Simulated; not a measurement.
# NaS5: a trial structure relaxed, part 2 of 3

The task: take a trial cell of NaS5 to zero force and stress.

DFT PBE, scalar-relativistic, plane waves, PAW. Earlier steps stand in the parts before.

## Step 3: A loose first relaxation

input.yaml, as its differences from that of step 2:

```diff
@@ -25 +25,6 @@
   eigenvalues: true
+relax:
+  adjacent_minimum: "off"
+  f_tol: 0.04
+  max_steps: 70
+  cell: { stress_tol: 0.4 }
```

Launch:

```bash
$ dft run input.yaml --threads 1 --pin off --max-ram 2560MiB --backend cpu --events-out ev --progress --plain --runs-dir out
```

What it wrote:

```text
Warning: RAYON_NUM_THREADS=1 ignored (pool sized by the plan → 1); use --threads N
Engine: dft, aarch64-unknown-linux-gnu
Pseudopotentials: kind: paw
Pseudopotential: Na, paw, valence charge 9, recommended cutoff 420 eV (normal), Na.paw
Pseudopotential: S, paw, valence charge 6, recommended cutoff 420 eV (normal), S.paw
Functional definition: PBE
  parameter kappa = 0.804
  parameter beta = 0.06672455060314922
  exchange = pbe_x(kappa = kappa, mu = beta*pi^2/3)
  correlation = pbe_c(beta = beta)
Crystal: 6 atoms, lattice volume = 125.942 Å³
Basis set: ecut = 420 eV, 2439 PW (Γ), exchange–correlation on 80×80×64 points (8 copies of the dense FFT grid, shifted against one another)
Bands: 26, of which v1, the nominal top of the filled ones, is band 20 counted from 1 (19 counted from 0)
Symmetry: 24 space group operations
Space group: P6/mmm (ITA 191), of the structure as read, at distance tolerance 5.0e-5 Å
k-points: 21 of 144
Non-local potential: Na, projectors of the file, l = 0: 3, l = 1: 2, l = 2: 1
Non-local potential: S, projectors of the file, l = 0: 2, l = 1: 2, l = 2: 2
PAW form: soft (Blöchl's): semilocal exchange-correlation on the pseudo side does not see the compensation charge
PAW one-centre angular grid: Na, 110 points (default); XC on 64 Gauss nodes
PAW one-centre angular grid: S, 110 points (default); XC on 64 Gauss nodes
Initial density: superposition of atomic densities (neutral atoms: chi_scale 0, normalization atom), corrected by the library's trained network
Initial wavefunctions: pseudopotential atomic-orbital guess
Functional: x = pbe(κ = 0.804, μ = 0.2195149727645171), c = pbe(β = 0.06672455060314922)
SCF iter   1: F=—  HF=-5993.432132 eV  |F-HF|=—  |Δ(HF+E_count)|=         —  Δρ=4.93e-3  dr2=3.86e-2  ethr=1.77e-3  ⟨swp⟩=8.3  Hψ=2664  notcnv=0
preconditioner: auto → LDOS  [metal: Δε(μ)=0.035 eV  Ē_g=8.209 eV  σ=0.100 eV  W_gap=0.20  n_scr=26 (ndim 8)  ℏωp=18.4 eV  f_vac=0.034  D(μ)=4.20/eV (n_scr^D=26)  β→1.0]
SCF iter   2: F=—  HF=-5993.427616 eV  |F-HF|=—  |Δ(HF+E_count)|=   4.52e-3  Δρ=1.68e-3  dr2=5.60e-3  ethr=9.91e-5  ⟨swp⟩=2.0  Hψ=1036  notcnv=0  defer=1
SCF iter   3: F=—  HF=-5993.426826 eV  |F-HF|=—  |Δ(HF+E_count)|=   7.90e-4  Δρ=6.54e-4  dr2=5.54e-4  ethr=1.44e-5  ⟨swp⟩=2.3  Hψ=856  notcnv=0  defer=1
SCF iter   4: F=—  HF=-5993.426699 eV  |F-HF|=—  |Δ(HF+E_count)|=   1.28e-4  Δρ=6.89e-5  dr2=5.33e-6  ethr=1.42e-6  ⟨swp⟩=2.0  Hψ=930  notcnv=0  defer=1
SCF iter   5: F=—  HF=-5993.426883 eV  |F-HF|=—  |Δ(HF+E_count)|=   1.85e-4  Δρ=2.40e-5  dr2=3.37e-7  ethr=1.37e-8  ⟨swp⟩=2.0  Hψ=913  notcnv=0  defer=1
SCF iter   6: F=-5993.426883 eV  HF=-5993.426883 eV  |F-HF|=6.97e-9  |Δ(HF+E_count)|=   1.00e-9  Δρ=3.45e-6  dr2=1.55e-8  ethr=2.56e-10  ⟨swp⟩=7.9  Hψ=2416  notcnv=0
SCF 1 converged in 6 iterations: F = -5993.426883 eV  dr2 = 1.55e-8
relax step   1: F+E_penalty+E_count = -5993.42688342 eV  Δ(F+E_penalty+E_count) = +0.000e0 eV  max|allowed force component| = 1.465e-17 eV/Å  Δτ_max = 0.0000 Å  P = -4.264 GPa  Ω = 125.942 Å³  (6 SCF iters, dr2 threshold 1.00e-7 eV, accepted)
Crystal: 6 atoms, lattice volume = 120.166 Å³
Basis set: ecut = 420 eV, 2307 PW (Γ), exchange–correlation on 80×80×64 points (8 copies of the dense FFT grid, shifted against one another)
Initial density: handed on by an earlier stage of this run
Initial wavefunctions: those handed on with the density
iter 1 solved again at ethr=2.84e-4 eV; its pass at ethr=3.10e-3 eV (dr2=1.11e-1 eV) is discarded
SCF iter   1: F=—  HF=-5993.846891 eV  |F-HF|=—  |Δ(HF+E_count)|=         —  Δρ=7.19e-3  dr2=1.10e-1  ethr=2.84e-4  ⟨swp⟩=1.0  Hψ=2922  notcnv=0
preconditioner: auto → LDOS  [metal: Δε(μ)=0.034 eV  Ē_g=8.500 eV  σ=0.100 eV  W_gap=0.19  n_scr=26 (ndim 8)  ℏωp=18.9 eV  f_vac=0.026  D(μ)=3.18/eV (n_scr^D=20)  β→1.0]
SCF iter   2: F=—  HF=-5993.825143 eV  |F-HF|=—  |Δ(HF+E_count)|=   2.17e-2  Δρ=1.15e-3  dr2=1.69e-3  ethr=2.82e-4  ⟨swp⟩=3.0  Hψ=956  notcnv=0
SCF iter   3: F=—  HF=-5993.824991 eV  |F-HF|=—  |Δ(HF+E_count)|=   1.51e-4  Δρ=5.97e-4  dr2=2.55e-4  ethr=4.33e-6  ⟨swp⟩=2.0  Hψ=953  notcnv=0
SCF iter   4: F=—  HF=-5993.824879 eV  |F-HF|=—  |Δ(HF+E_count)|=   1.12e-4  Δρ=7.31e-5  dr2=7.18e-6  ethr=6.53e-7  ⟨swp⟩=2.0  Hψ=628  notcnv=0
SCF iter   5: F=-5993.824882 eV  HF=-5993.824882 eV  |F-HF|=2.93e-7  |Δ(HF+E_count)|=   2.98e-6  Δρ=2.46e-5  dr2=5.69e-7  ethr=1.54e-9  ⟨swp⟩=6.5  Hψ=2390  notcnv=0
SCF 2 converged in 5 iterations: F = -5993.824882 eV  dr2 = 5.69e-7
relax step   2: F+E_penalty+E_count = -5993.82488213 eV  Δ(F+E_penalty+E_count) = -3.980e-1 eV  max|allowed force component| = 3.701e-17 eV/Å  Δτ_max = 0.0000 Å  P = -1.987 GPa  Ω = 120.166 Å³  energy of the carried Pulay correction = +2.047e-4 eV  (5 SCF iters, dr2 threshold 6.00e-7 eV, accepted)
Crystal: 6 atoms, lattice volume = 116.969 Å³
Basis set: ecut = 420 eV, 2305 PW (Γ), exchange–correlation on 80×80×64 points (8 copies of the dense FFT grid, shifted against one another)
iter 1 solved again at ethr=3.79e-4 eV; its pass at ethr=3.10e-3 eV (dr2=1.48e-1 eV) is discarded
SCF iter   1: F=—  HF=-5994.149829 eV  |F-HF|=—  |Δ(HF+E_count)|=         —  Δρ=7.98e-3  dr2=1.47e-1  ethr=3.79e-4  ⟨swp⟩=1.0  Hψ=2900  notcnv=0
preconditioner: auto → LDOS  [metal: Δε(μ)=0.029 eV  Ē_g=8.757 eV  σ=0.100 eV  W_gap=0.16  n_scr=26 (ndim 8)  ℏωp=19.1 eV  f_vac=0.024  D(μ)=3.04/eV (n_scr^D=20)  β→1.0]
SCF iter   2: F=—  HF=-5994.130743 eV  |F-HF|=—  |Δ(HF+E_count)|=   1.91e-2  Δρ=4.83e-3  dr2=5.86e-2  ethr=3.77e-4  ⟨swp⟩=2.0  Hψ=929  notcnv=0
SCF iter   3: F=—  HF=-5994.119008 eV  |F-HF|=—  |Δ(HF+E_count)|=   1.17e-2  Δρ=5.98e-4  dr2=6.51e-4  ethr=1.50e-4  ⟨swp⟩=2.3  Hψ=863  notcnv=0
SCF iter   4: F=—  HF=-5994.118973 eV  |F-HF|=—  |Δ(HF+E_count)|=   3.49e-5  Δρ=1.06e-4  dr2=9.69e-6  ethr=1.67e-6  ⟨swp⟩=2.3  Hψ=832  notcnv=0
SCF iter   5: F=—  HF=-5994.118867 eV  |F-HF|=—  |Δ(HF+E_count)|=   1.06e-4  Δρ=1.92e-5  dr2=2.66e-7  ethr=1.54e-9  ⟨swp⟩=8.2  Hψ=2643  notcnv=0
SCF iter   6: F=-5994.118867 eV  HF=-5994.118867 eV  |F-HF|=1.27e-8  |Δ(HF+E_count)|=   1.18e-7  Δρ=6.52e-6  dr2=2.35e-8  ethr=6.81e-10  ⟨swp⟩=2.6  Hψ=2036  notcnv=0
SCF 3 converged in 6 iterations: F = -5994.118867 eV  dr2 = 2.35e-8
relax step   3: F+E_penalty+E_count = -5994.11886669 eV  Δ(F+E_penalty+E_count) = -2.940e-1 eV  max|allowed force component| = 3.701e-17 eV/Å  Δτ_max = 0.0000 Å  P = +0.026 GPa  Ω = 116.969 Å³  energy of the carried Pulay correction = +3.343e-4 eV  (6 SCF iters, dr2 threshold 6.00e-7 eV, accepted)
Crystal: 6 atoms, lattice volume = 116.640 Å³
Basis set: ecut = 420 eV, 2293 PW (Γ), exchange–correlation on 80×80×64 points (8 copies of the dense FFT grid, shifted against one another)
iter 1 solved again at ethr=5.39e-4 eV; its pass at ethr=3.10e-3 eV (dr2=2.10e-1 eV) is discarded
SCF iter   1: F=—  HF=-5994.347494 eV  |F-HF|=—  |Δ(HF+E_count)|=         —  Δρ=9.49e-3  dr2=2.10e-1  ethr=5.39e-4  ⟨swp⟩=1.0  Hψ=3077  notcnv=0
preconditioner: auto → LDOS  [metal: Δε(μ)=0.102 eV  Ē_g=8.932 eV  σ=0.100 eV  W_gap=0.46  n_scr=26 (ndim 8)  ℏωp=19.1 eV  f_vac=0.021  D(μ)=3.63/eV (n_scr^D=26)  β→1.0]
SCF iter   2: F=—  HF=-5994.304597 eV  |F-HF|=—  |Δ(HF+E_count)|=   4.29e-2  Δρ=1.41e-3  dr2=1.53e-3  ethr=5.38e-4  ⟨swp⟩=2.4  Hψ=849  notcnv=0
SCF iter   3: F=—  HF=-5994.304952 eV  |F-HF|=—  |Δ(HF+E_count)|=   3.55e-4  Δρ=4.42e-4  dr2=2.76e-4  ethr=3.93e-6  ⟨swp⟩=2.0  Hψ=912  notcnv=0
SCF iter   4: F=—  HF=-5994.304821 eV  |F-HF|=—  |Δ(HF+E_count)|=   1.32e-4  Δρ=1.14e-4  dr2=2.41e-5  ethr=7.06e-7  ⟨swp⟩=2.2  Hψ=854  notcnv=0
SCF iter   5: F=—  HF=-5994.304816 eV  |F-HF|=—  |Δ(HF+E_count)|=   4.96e-6  Δρ=2.36e-5  dr2=1.20e-6  ethr=6.19e-8  ⟨swp⟩=2.3  Hψ=780  notcnv=0
SCF iter   6: F=-5994.304815 eV  HF=-5994.304815 eV  |F-HF|=4.35e-9  |Δ(HF+E_count)|=   1.53e-7  Δρ=3.09e-6  dr2=9.28e-9  ethr=1.54e-9  ⟨swp⟩=5.6  Hψ=2113  notcnv=0
SCF 4 converged in 6 iterations: F = -5994.304815 eV  dr2 = 9.28e-9
relax step   4: F+E_penalty+E_count = -5994.30481542 eV  Δ(F+E_penalty+E_count) = -1.859e-1 eV  max|allowed force component| = 2.776e-17 eV/Å  Δτ_max = 0.0000 Å  P = +1.629 GPa  Ω = 116.640 Å³  energy of the carried Pulay correction = +3.742e-4 eV  (6 SCF iters, dr2 threshold 6.00e-7 eV, accepted)
Crystal: 6 atoms, lattice volume = 120.473 Å³
Basis set: ecut = 420 eV, 2323 PW (Γ), exchange–correlation on 80×80×64 points (8 copies of the dense FFT grid, shifted against one another)
iter 1 solved again at ethr=8.05e-4 eV; its pass at ethr=3.10e-3 eV (dr2=3.14e-1 eV) is discarded
SCF iter   1: F=—  HF=-5994.574600 eV  |F-HF|=—  |Δ(HF+E_count)|=         —  Δρ=1.16e-2  dr2=3.14e-1  ethr=8.05e-4  ⟨swp⟩=1.0  Hψ=3125  notcnv=0
preconditioner: auto → LDOS  [insulator: Δε(μ)=0.147 eV  Ē_g=8.933 eV  σ=0.100 eV  W_gap=0.60  n_scr=26 (ndim 8)  ℏωp=18.8 eV  f_vac=0.022  D(μ)=2.17/eV (n_scr^D=8)  ε∞_Penn≈5.4  β→1.0]
SCF iter   2: F=—  HF=-5994.516044 eV  |F-HF|=—  |Δ(HF+E_count)|=   5.86e-2  Δρ=4.07e-3  dr2=3.30e-2  ethr=8.04e-4  ⟨swp⟩=2.1  Hψ=871  notcnv=0
SCF iter   3: F=—  HF=-5994.508728 eV  |F-HF|=—  |Δ(HF+E_count)|=   7.32e-3  Δρ=3.96e-4  dr2=1.81e-4  ethr=8.47e-5  ⟨swp⟩=2.5  Hψ=979  notcnv=0
SCF iter   4: F=—  HF=-5994.508782 eV  |F-HF|=—  |Δ(HF+E_count)|=   5.37e-5  Δρ=9.56e-5  dr2=7.83e-6  ethr=4.65e-7  ⟨swp⟩=2.1  Hψ=886  notcnv=0
SCF iter   5: F=-5994.508781 eV  HF=-5994.508781 eV  |F-HF|=4.45e-8  |Δ(HF+E_count)|=   3.65e-7  Δρ=2.45e-5  dr2=4.00e-7  ethr=1.54e-9  ⟨swp⟩=7.3  Hψ=2533  notcnv=0
SCF 5 converged in 5 iterations: F = -5994.508781 eV  dr2 = 4.00e-7
relax step   5: F+E_penalty+E_count = -5994.50878123 eV  Δ(F+E_penalty+E_count) = -2.040e-1 eV  max|allowed force component| = 9.252e-18 eV/Å  Δτ_max = 0.0000 Å  P = +0.928 GPa  Ω = 120.473 Å³  energy of the carried Pulay correction = +2.795e-4 eV  (5 SCF iters, dr2 threshold 6.00e-7 eV, accepted)
Crystal: 6 atoms, lattice volume = 123.646 Å³
Basis set: ecut = 420 eV, 2471 PW (Γ), exchange–correlation on 80×80×64 points (8 copies of the dense FFT grid, shifted against one another)
iter 1 solved again at ethr=1.60e-4 eV; its pass at ethr=3.10e-3 eV (dr2=6.24e-2 eV) is discarded
SCF iter   1: F=—  HF=-5994.738460 eV  |F-HF|=—  |Δ(HF+E_count)|=         —  Δρ=6.73e-3  dr2=6.31e-2  ethr=1.60e-4  ⟨swp⟩=1.0  Hψ=3235  notcnv=0
preconditioner: auto → LDOS  [metal: Δε(μ)=0.087 eV  Ē_g=8.968 eV  σ=0.100 eV  W_gap=0.46  n_scr=26 (ndim 8)  ℏωp=18.6 eV  f_vac=0.026  D(μ)=2.72/eV (n_scr^D=14)  β→1.0]
SCF iter   2: F=—  HF=-5994.725879 eV  |F-HF|=—  |Δ(HF+E_count)|=   1.26e-2  Δρ=1.40e-3  dr2=2.99e-3  ethr=1.60e-4  ⟨swp⟩=2.5  Hψ=938  notcnv=0
SCF iter   3: F=—  HF=-5994.725149 eV  |F-HF|=—  |Δ(HF+E_count)|=   7.30e-4  Δρ=5.12e-4  dr2=3.17e-4  ethr=7.67e-6  ⟨swp⟩=2.0  Hψ=954  notcnv=0
SCF iter   4: F=—  HF=-5994.725247 eV  |F-HF|=—  |Δ(HF+E_count)|=   9.79e-5  Δρ=2.02e-4  dr2=4.38e-5  ethr=8.12e-7  ⟨swp⟩=2.5  Hψ=787  notcnv=0
SCF iter   5: F=—  HF=-5994.725233 eV  |F-HF|=—  |Δ(HF+E_count)|=   1.40e-5  Δρ=4.37e-5  dr2=2.18e-6  ethr=1.12e-7  ⟨swp⟩=2.1  Hψ=912  notcnv=0
SCF iter   6: F=-5994.725232 eV  HF=-5994.725232 eV  |F-HF|=2.31e-8  |Δ(HF+E_count)|=   5.02e-7  Δρ=6.04e-6  dr2=4.42e-8  ethr=1.54e-9  ⟨swp⟩=5.3  Hψ=2247  notcnv=0
SCF 6 converged in 6 iterations: F = -5994.725232 eV  dr2 = 4.42e-8
relax step   6: F+E_penalty+E_count = -5994.72523224 eV  Δ(F+E_penalty+E_count) = -2.165e-1 eV  max|allowed force component| = 9.252e-17 eV/Å  Δτ_max = 0.0000 Å  P = +0.667 GPa  Ω = 123.646 Å³  energy of the carried Pulay correction = +2.159e-4 eV  (6 SCF iters, dr2 threshold 6.00e-7 eV, accepted)
Crystal: 6 atoms, lattice volume = 125.411 Å³
Basis set: ecut = 420 eV, 2459 PW (Γ), exchange–correlation on 80×80×64 points (8 copies of the dense FFT grid, shifted against one another)
iter 1 solved again at ethr=6.01e-6 eV; its pass at ethr=3.10e-3 eV (dr2=2.34e-3 eV) is discarded
SCF iter   1: F=—  HF=-5994.728495 eV  |F-HF|=—  |Δ(HF+E_count)|=         —  Δρ=1.57e-3  dr2=2.55e-3  ethr=6.01e-6  ⟨swp⟩=2.1  Hψ=2994  notcnv=0
preconditioner: auto → LDOS  [metal: Δε(μ)=0.051 eV  Ē_g=8.908 eV  σ=0.100 eV  W_gap=0.28  n_scr=32 (ndim 8)  ℏωp=18.5 eV  f_vac=0.028  D(μ)=2.54/eV (n_scr^D=8)  β→1.0]
SCF iter   2: F=—  HF=-5994.727805 eV  |F-HF|=—  |Δ(HF+E_count)|=   6.90e-4  Δρ=4.43e-4  dr2=1.75e-4  ethr=6.01e-6  ⟨swp⟩=2.0  Hψ=939  notcnv=0
SCF iter   3: F=—  HF=-5994.727974 eV  |F-HF|=—  |Δ(HF+E_count)|=   1.68e-4  Δρ=1.26e-4  dr2=9.53e-6  ethr=4.50e-7  ⟨swp⟩=2.0  Hψ=911  notcnv=0
SCF iter   4: F=-5994.727968 eV  HF=-5994.727968 eV  |F-HF|=2.15e-7  |Δ(HF+E_count)|=   5.36e-6  Δρ=1.90e-5  dr2=3.70e-7  ethr=1.54e-9  ⟨swp⟩=6.0  Hψ=2419  notcnv=0
SCF 7 converged in 4 iterations: F = -5994.727968 eV  dr2 = 3.70e-7
relax step   7: F+E_penalty+E_count = -5994.72796847 eV  Δ(F+E_penalty+E_count) = -2.736e-3 eV  max|allowed force component| = 3.547e-17 eV/Å  Δτ_max = 0.0000 Å  P = +0.143 GPa  Ω = 125.411 Å³  energy of the carried Pulay correction = +1.709e-4 eV  (4 SCF iters, dr2 threshold 6.00e-7 eV, accepted)
Crystal: 6 atoms, lattice volume = 125.153 Å³
Basis set: ecut = 420 eV, 2483 PW (Γ), exchange–correlation on 80×80×64 points (8 copies of the dense FFT grid, shifted against one another)
iter 1 solved again at ethr=1.04e-6 eV; its pass at ethr=3.10e-3 eV (dr2=4.05e-4 eV) is discarded
SCF iter   1: F=—  HF=-5994.731881 eV  |F-HF|=—  |Δ(HF+E_count)|=         —  Δρ=6.81e-4  dr2=3.97e-4  ethr=1.04e-6  ⟨swp⟩=2.1  Hψ=2908  notcnv=0
preconditioner: auto → LDOS  [insulator: Δε(μ)=0.102 eV  Ē_g=8.897 eV  σ=0.100 eV  W_gap=0.53  n_scr=32 (ndim 8)  ℏωp=18.5 eV  f_vac=0.028  D(μ)=2.36/eV (n_scr^D=8)  ε∞_Penn≈5.3  β→1.0]
SCF iter   2: F=—  HF=-5994.732015 eV  |F-HF|=—  |Δ(HF+E_count)|=   1.34e-4  Δρ=1.41e-4  dr2=2.21e-5  ethr=1.02e-6  ⟨swp⟩=2.0  Hψ=864  notcnv=0
SCF iter   3: F=—  HF=-5994.732008 eV  |F-HF|=—  |Δ(HF+E_count)|=   6.78e-6  Δρ=3.32e-5  dr2=8.24e-7  ethr=5.67e-8  ⟨swp⟩=2.0  Hψ=947  notcnv=0
SCF iter   4: F=-5994.732008 eV  HF=-5994.732008 eV  |F-HF|=6.51e-8  |Δ(HF+E_count)|=   2.84e-7  Δρ=1.02e-5  dr2=7.14e-8  ethr=1.54e-9  ⟨swp⟩=5.1  Hψ=2279  notcnv=0
SCF 8 converged in 4 iterations: F = -5994.732008 eV  dr2 = 7.14e-8
relax step   8: F+E_penalty+E_count = -5994.73200761 eV  Δ(F+E_penalty+E_count) = -4.039e-3 eV  max|allowed force component| = 7.401e-17 eV/Å  Δτ_max = 0.0000 Å  P = +0.127 GPa  Ω = 125.153 Å³  energy of the carried Pulay correction = +1.747e-4 eV  (4 SCF iters, dr2 threshold 6.00e-7 eV, accepted)
Basis set: ecut = 420 eV, 2483 PW (Γ), exchange–correlation on 90×90×48 points (8 copies of the dense FFT grid, shifted against one another)
Initial wavefunctions: pseudopotential atomic-orbital guess (no wavefunctions were taken with the density)
iter 1 solved again at ethr=4.24e-7 eV; its pass at ethr=3.10e-3 eV (dr2=1.65e-4 eV) is discarded
SCF iter   1: F=—  HF=-5994.733437 eV  |F-HF|=—  |Δ(HF+E_count)|=         —  Δρ=5.78e-4  dr2=3.74e-5  ethr=4.24e-7  ⟨swp⟩=3.0  Hψ=3814  notcnv=0
preconditioner: auto → LDOS  [insulator: Δε(μ)=0.100 eV  Ē_g=8.902 eV  σ=0.100 eV  W_gap=0.52  n_scr=32 (ndim 8)  ℏωp=18.5 eV  f_vac=0.029  D(μ)=2.37/eV (n_scr^D=8)  ε∞_Penn≈5.3  β→1.0]
SCF iter   2: F=—  HF=-5994.743709 eV  |F-HF|=—  |Δ(HF+E_count)|=   1.03e-2  Δρ=1.07e-4  dr2=1.86e-5  ethr=9.59e-8  ⟨swp⟩=2.1  Hψ=994  notcnv=0
SCF iter   3: F=—  HF=-5994.743680 eV  |F-HF|=—  |Δ(HF+E_count)|=   2.89e-5  Δρ=3.47e-5  dr2=1.39e-6  ethr=4.77e-8  ⟨swp⟩=2.0  Hψ=946  notcnv=0
SCF iter   4: F=—  HF=-5994.743703 eV  |F-HF|=—  |Δ(HF+E_count)|=   2.30e-5  Δρ=1.48e-5  dr2=1.24e-7  ethr=3.56e-9  ⟨swp⟩=2.0  Hψ=961  notcnv=0
SCF iter   5: F=-5994.743703 eV  HF=-5994.743703 eV  |F-HF|=1.34e-8  |Δ(HF+E_count)|=   9.81e-8  Δρ=1.86e-6  dr2=3.39e-9  ethr=9.85e-12  ⟨swp⟩=3.0  Hψ=2168  notcnv=0
SCF 9 converged in 5 iterations: F = -5994.743703 eV  dr2 = 3.39e-9
relax step   9: F+E_penalty+E_count = -5994.74370330 eV  Δ(F+E_penalty+E_count) = -1.170e-2 eV  max|allowed force component| = 5.551e-17 eV/Å  Δτ_max = 0.0000 Å  P = +0.288 GPa  Ω = 125.153 Å³  stress off target by 3.19e-1 GPa  SCF on the basis re-selected at this cell (its energy is not comparable with the rows above)  (5 SCF iters)
basis re-selected at this cell: Δ(F+E_penalty+E_count) = -1.170e-2 eV, ΔP = +0.161 GPa vs the last step (what re-selecting the basis moved, of the pressure what is left beyond the Pulay correction that the steps carried, after the strain that the cell walked since its last selection, with what the two solves' SCF thresholds leave and, on support functions, any second-order correction that the steps lacked; it is no measure of the basis error at this ecutwfc). The dense FFT grid was sized anew with the basis: this SCF ran on 45×45×24 points, the steps before it on 40×40×32, so part of this shift can come from that change (see relax.cell in the input reference). This SCF's stress stands 3.19e-1 GPa from its target on what of the cell is left free (relax.cell.stress_tol is 4.00e-1 GPa) and its largest allowed force component is 5.55e-17 eV/Å (relax.f_tol is 4.00e-2 eV/Å): within both
SCF converged after 5 iterations
Free energy (F): -5994.743703 eV
Harris-Foulkes:  -5994.743703 eV  (|F-HF|=1.34e-8)
Internal energy: -5994.731870 eV  (E = F + TS)
E sigma→0 (E₀):  -5994.737787 eV
Entropy (-TS):   -0.011833 eV (-1.972 meV/atom)
Fermi energy:    6.131381 eV
--- Per-component energies (eV) ---
  E_band       = -228.409477
  E_kinetic    = 643.688583
  E_local      = -1875.692662  (includes V_loc(G=0)·N_el)
  E_nonlocal   = 261.795579
  E_hartree    = 644.199758
  E_xc         = -520.477577
  E_vxc        = -482.104676  (∫ρ·V_xc dr)
  E_paw        = -3263.833218  (= ΣΔE_a)
  E_vpaw       = -64.494953  (= ΣTr[D̂ρ^β])
  E_aug_tail   = 0.000003  (compensation charges beyond the density's cutoff)
  E_ewald      = -1884.412336
  E_smearing   = -0.011833  (= −TS)
  E_closure    = -0.000000  (closes the sum)
  Σ components = -5994.743703   (vs F -5994.743703, Δ=0.00e0)
--- Forces (eV/Å), atoms counted from 1 ---
  atom   1  Na     0.00000000    -0.00000000     0.00000000
  atom   2  S     -0.00000000     0.00000000    -0.00000000
  atom   3  S      0.00000000     0.00000000    -0.00000000
  atom   4  S      0.00000000     0.00000000     0.00000000
  atom   5  S      0.00000000     0.00000000     0.00000000
  atom   6  S      0.00000000    -0.00000000    -0.00000000
  max |Σ_I F_I| component: 9.47e-30 eV/Å
--- Stress (GPa, compression-positive) ---
        0.318998       0.000000      -0.000000
        0.000000       0.318998      -0.000000
       -0.000000      -0.000000       0.227481
  P = ⅓ Tr σ = 0.2885 GPa (2.885 kbar)
--- Band table (eV; the first three rows and the last of 21) ---
  k-point 0: bands = ["-47.5186", "-19.4410", "-19.4053", "-19.4053", "-10.4628", "-8.2475", "-6.9795", "-6.9795", "-3.0659", "0.0955", "0.0955", "1.1233", "3.3485", "3.8830", "3.8830", "4.2891", "4.3789", "4.3789", "4.5647", "4.5647", "5.2109", "6.4371", "8.6171", "8.6171", "9.2612", "9.8801"]
  k-point 1: bands = ["-47.5176", "-19.4607", "-19.4032", "-19.4032", "-9.7984", "-7.7804", "-6.5630", "-6.5630", "-5.0494", "-0.3083", "0.7604", "0.7604", "1.0660", "1.0660", "2.3159", "4.1239", "4.1239", "5.4244", "6.2882", "6.2882", "7.3071", "7.3071", "7.3487", "7.5903", "8.4145", "12.0117"]
  k-point 2: bands = ["-47.5167", "-19.4803", "-19.4012", "-19.4012", "-7.9781", "-7.7693", "-7.1305", "-6.0126", "-6.0126", "-2.2251", "-0.6263", "-0.6263", "2.4967", "2.4967", "2.8349", "2.8349", "4.3251", "4.7892", "5.2477", "5.2477", "5.6614", "8.5237", "8.5237", "9.3655", "10.7417", "10.7417"]
  k-point 20: bands = ["-47.5167", "-19.4803", "-19.4012", "-19.4012", "-7.5959", "-7.5959", "-7.0915", "-7.0915", "-6.0341", "-0.7212", "0.0401", "0.0401", "0.7465", "0.7465", "3.1985", "3.2019", "4.0356", "4.3502", "4.3502", "6.9935", "6.9935", "7.2317", "8.5127", "8.5127", "10.4465", "10.8197"]
--- Relaxed structure (8 steps of the walk, 8 accepted, 1 SCFs on fresh bases) ---
  F+E_penalty+E_count = -5994.74370330 eV   max|allowed force component| = 5.551e-17 eV/Å   (the final SCF, on the basis selected at the relaxed cell)
  cell:  # Å, volume = 125.1527 Å³
    - [6.493211713701901, 0.0, 0.0]
    - [-3.2466058568509504, 5.623286296216535, 0.0]
    - [0.0, 0.0, 3.42760372710116]
  atoms:
    - { symbol: Na, position: [-4.894864653928122e-35, -5.637156078358476e-35, 0.0] }
    - { symbol: S, position: [0.49999999999999994, -1.8881076985345252e-35, 0.5000000000000001] }
    - { symbol: S, position: [0.5, 0.5, 0.5000000000000001] }
    - { symbol: S, position: [2.7755575615628914e-17, 0.5, 0.5000000000000001] }
    - { symbol: S, position: [0.3333333333333333, 0.6666666666666666, 0.0] }
    - { symbol: S, position: [0.6666666666666666, 0.3333333333333333, 0.0] }
```

It took 68 s on 1 thread of Arm Neoverse N1, shared host; peak memory 0.38 GiB.

Step by step:

```csv
step,E - E(step 1) (eV/cell),largest force component (eV/Å),pressure (GPa),volume (Å³)
1,0.0000,0.0000,-4.26,125.94
2,-0.3980,0.0000,-1.99,120.17
3,-0.6920,0.0000,0.03,116.97
4,-0.8779,0.0000,1.63,116.64
5,-1.0819,0.0000,0.93,120.47
6,-1.2983,0.0000,0.67,123.65
7,-1.3011,0.0000,0.14,125.41
8,-1.3051,0.0000,0.13,125.15
9,-1.3168,0.0000,0.29,125.15
```

Step 1 is the start. Step 9 repeats the geometry before it on a plane-wave basis chosen anew for that cell, so its energy need not be comparable with the rows above.

|  | before | after | change |
| --- | --- | --- | --- |
| a (Å) | 5.685 | 6.493 | +14.2 % |
| b (Å) | 5.685 | 6.493 | +14.2 % |
| c (Å) | 4.500 | 3.428 | -23.8 % |
| volume (Å³/atom) | 20.99 | 20.86 | -0.6 % |
| shortest distance (Å) | 2.785 | 2.540 | -8.8 % |
| space group (0.01 Å) | P6/mmm | P6/mmm | same |

The run keeps the 24 symmetry operations of the start, so it could not have lowered the symmetry.

(Continued in part 3 of 3.)
